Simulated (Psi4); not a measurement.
# BP86/6-311+G(d,p) (ints tolerance 1e-12, sweep point 6) run of CH3BClFO (methoxychlorofluoroborane)

What is the vertical ionisation energy of CH3BClFO (methoxychlorofluoroborane) at BP86/6-311+G** (ints tolerance 1e-12, sweep point 6)? 

The calculation is run with Psi4 1.11.

4 further runs of the same task are left out: 4 set aside as unsound or not needed. Runs told in other sessions of the task aren't counted.

## (1) The structure to begin with

CH3BClFO has 8 atoms, charge 0, and is taken as a singlet. As SMILES, `COB(F)Cl`. The coordinates come from a PBE0-D4/def2-TZVP relaxation. This is one conformer, not always the lowest.

Bond lengths: C1–O2 1.414 Å, O2–B3 1.333 Å, B3–F4 1.320 Å, B3–Cl5 1.765 Å, C1–H6 1.091 Å, C1–H7 1.090 Å, C1–H8 1.091 Å. Angles: C1–O2–B3 126.0°, O2–B3–F4 118.3°, O2–B3–Cl5 124.1°, F4–B3–Cl5 117.7°, O2–C1–H6 108.6°, O2–C1–H7 108.2°, O2–C1–H8 111.7°, H6–C1–H7 109.1°, H6–C1–H8 109.5°, H7–C1–H8 109.7°.

## (2) The energy at BP86/6-311+G(d,p) (ints tolerance 1e-12, sweep point 6)

File job.inp:

```
memory 1600 MB

molecule m {
  0 1
  C      0.662000    -0.415400     0.804600
  O     -0.122300    -0.654500    -0.347500
  B     -0.782400     0.264900    -1.051400
  F     -1.466600    -0.129900    -2.108800
  Cl    -0.801800     1.985600    -0.658500
  H      1.700600    -0.658800     0.576000
  H      0.308900    -1.072800     1.599700
  H      0.593700     0.623700     1.130000
  units angstrom
  symmetry c1
}

set globals {
  basis                6-311+G**
  puream               true
  scf_type             direct
  dft_radial_points    99
  dft_spherical_points 590
  ints_tolerance       1e-12
  maxiter              60
}

E, wfn = energy("bp86", return_wfn=True)
print_variables()
```

Run with:

```console
$ psi4 -n 1 job.inp job.out
```

job.out:

```text
[...]
  Running in c1 symmetry.
[...]
  Nuclear repulsion =  212.301069255723689
[...]
  Multiplicity = 1
[...]
  Nalpha       = 24
  Nbeta        = 24
[...]
    Number of basis functions: 136
[...]
   @DF-RKS iter   1:  -699.91089307168409   -1.15604e-01   7.02819e-03 DIIS/ADIIS
[...]
   @RKS iter  11:  -700.29252409290825   -7.27027e-09   7.06002e-07 DIIS
[...]
    Orbital Energies [Eh]
    ---------------------
    Doubly Occupied:
       1A   -100.752732     2A    -24.291685     3A    -18.813022
       4A     -9.964036     5A     -9.200430     6A     -7.023661
       7A     -7.017443     8A     -7.015933     9A     -6.631856
      10A     -1.132042    11A     -0.989643    12A     -0.777758
      13A     -0.668865    14A     -0.519979    15A     -0.486808
      16A     -0.457321    17A     -0.447006    18A     -0.411068
      19A     -0.406599    20A     -0.367056    21A     -0.320631
      22A     -0.312363    23A     -0.297170    24A     -0.292813
[...]
  @RKS Final Energy:  -700.29252409290825
   => Energetics <=
    Nuclear Repulsion Energy =            212.3010692557236894
    One-Electron Energy =               -1386.6255314961902059
    Two-Electron Energy =                 532.0750036818355966
    DFT Exchange-Correlation Energy =     -58.0430655342772823
    Empirical Dispersion Energy =           0.0000000000000000
    VV10 Nonlocal Energy =                  0.0000000000000000
    Total Energy =                       -700.2925240929082520
[...]
 Multipole Moments:
 ------------------------------------------------------------------------------------
     Multipole            Electronic (a.u.)      Nuclear  (a.u.)        Total (a.u.)
 ------------------------------------------------------------------------------------
 L = 1.  Multiply by 2.5417464519 to convert [e a0] to [Debye]
 Dipole X            :         -4.7210677            5.3062687            0.5852010
 Dipole Y            :          2.8679016           -2.9921824           -0.1242808
 Dipole Z            :         -5.9086348            6.6954961            0.7868613
 Magnitude           :                                                    0.9884618
[...]
```

Run time: 34 s. Hardware: 1 thread of Intel Xeon Platinum 8375C at 2.90GHz (Ice Lake), shared host; peak memory 1 GiB.

## (3) The doublet cation

File ch3bclfo.dat:

```
memory 1.6 GB

molecule molecule1 {
  1 2
  C      0.662000    -0.415400     0.804600
  O     -0.122300    -0.654500    -0.347500
  B     -0.782400     0.264900    -1.051400
  F     -1.466600    -0.129900    -2.108800
  Cl    -0.801800     1.985600    -0.658500
  H      1.700600    -0.658800     0.576000
  H      0.308900    -1.072800     1.599700
  H      0.593700     0.623700     1.130000
  units angstrom
  symmetry c1
}

set reference uks
set puream true
set scf_type direct
set dft_radial_points 99
set dft_spherical_points 590
set ints_tolerance 1e-12
set maxiter 100

energy("bp86/6-311+G**")
```

Run with:

```console
$ psi4 -n 1 ch3bclfo.dat ch3bclfo.out
```

ch3bclfo.out:

```text
[...]
  Running in c1 symmetry.
[...]
  Nuclear repulsion =  212.301069255723689
[...]
  Multiplicity = 2
[...]
  Nalpha       = 24
  Nbeta        = 23
[...]
    Number of basis functions: 136
[...]
   @DF-UKS iter   1:  -699.43725126574918    3.58038e-01   7.02303e-03 ADIIS/DIIS
[...]
   @UKS iter  25:  -699.87891577130301   -1.59574e-08   5.05588e-07 DIIS
[...]
   @S^2 Observed:                7.528471730E-01
[...]
    Orbital Energies [Eh]
    ---------------------
    Alpha Occupied:
       1A   -101.028752     2A    -24.509967     3A    -19.112837
       4A    -10.205926     5A     -9.473457     6A     -7.297153
       7A     -7.294749     8A     -7.286517     9A     -6.878762
      10A     -1.347384    11A     -1.271174    12A     -1.039785
      13A     -0.921144    14A     -0.763992    15A     -0.710384
      16A     -0.707695    17A     -0.705194    18A     -0.642702
      19A     -0.631693    20A     -0.591137    21A     -0.573496
      22A     -0.566400    23A     -0.564190    24A     -0.543834
    Alpha Virtual:
      25A     -0.260984    26A     -0.206924    27A     -0.175452
[...]
  @UKS Final Energy:  -699.87891577130301
   => Energetics <=
    Nuclear Repulsion Energy =            212.3010692557236894
    One-Electron Energy =               -1374.6258208102465233
    Two-Electron Energy =                 520.1253923866377136
    DFT Exchange-Correlation Energy =     -57.6795566034178790
    Empirical Dispersion Energy =           0.0000000000000000
    VV10 Nonlocal Energy =                  0.0000000000000000
    Total Energy =                       -699.8789157713030136
  UHF NO Occupations:
  HONO-2 :   22  A 1.9999039
  HONO-1 :   23  A 1.9989580
[...]
 Multipole Moments:
 ------------------------------------------------------------------------------------
     Multipole            Electronic (a.u.)      Nuclear  (a.u.)        Total (a.u.)
 ------------------------------------------------------------------------------------
 L = 1.  Multiply by 2.5417464519 to convert [e a0] to [Debye]
 Dipole X            :         -4.0834926            5.3062687            1.2227761
 Dipole Y            :          2.7484409           -2.9921824           -0.2437415
 Dipole Z            :         -5.0756782            6.6954961            1.6198179
 Magnitude           :                                                    2.0441138
[...]
```

Wall time 1.8 min (1 thread of Intel Xeon Platinum 8375C at 2.90GHz (Ice Lake), shared host); peak memory 1 GiB.

## (4) Results

Level: BP86/6-311+G** (ints tolerance 1e-12, sweep point 6).

| quantity | value |
| --- | --- |
| singlet CH3BClFO: total energy | -700.29252 Eh |
| singlet CH3BClFO: dipole moment | 2.51 D |
| singlet CH3BClFO: HOMO energy | -7.97 eV |
| singlet CH3BClFO: LUMO energy | -0.62 eV |
| singlet CH3BClFO: HOMO–LUMO gap | 7.35 eV |
| doublet cation: total energy | -699.87892 Eh |
| doublet cation: HOMO energy (highest over α and β) | -14.58 eV |
| doublet cation: LUMO energy (lowest over α and β) | -14.54 eV |
| doublet cation: ⟨S²⟩ | 0.753 |
| vertical ionisation energy (to the doublet cation) | 11.255 eV |

Removing an electron at fixed nuclei costs 11.25 eV (260 kcal/mol). −ε(HOMO) before ionisation, 7.97 eV, is 3.29 eV below this ionisation energy.
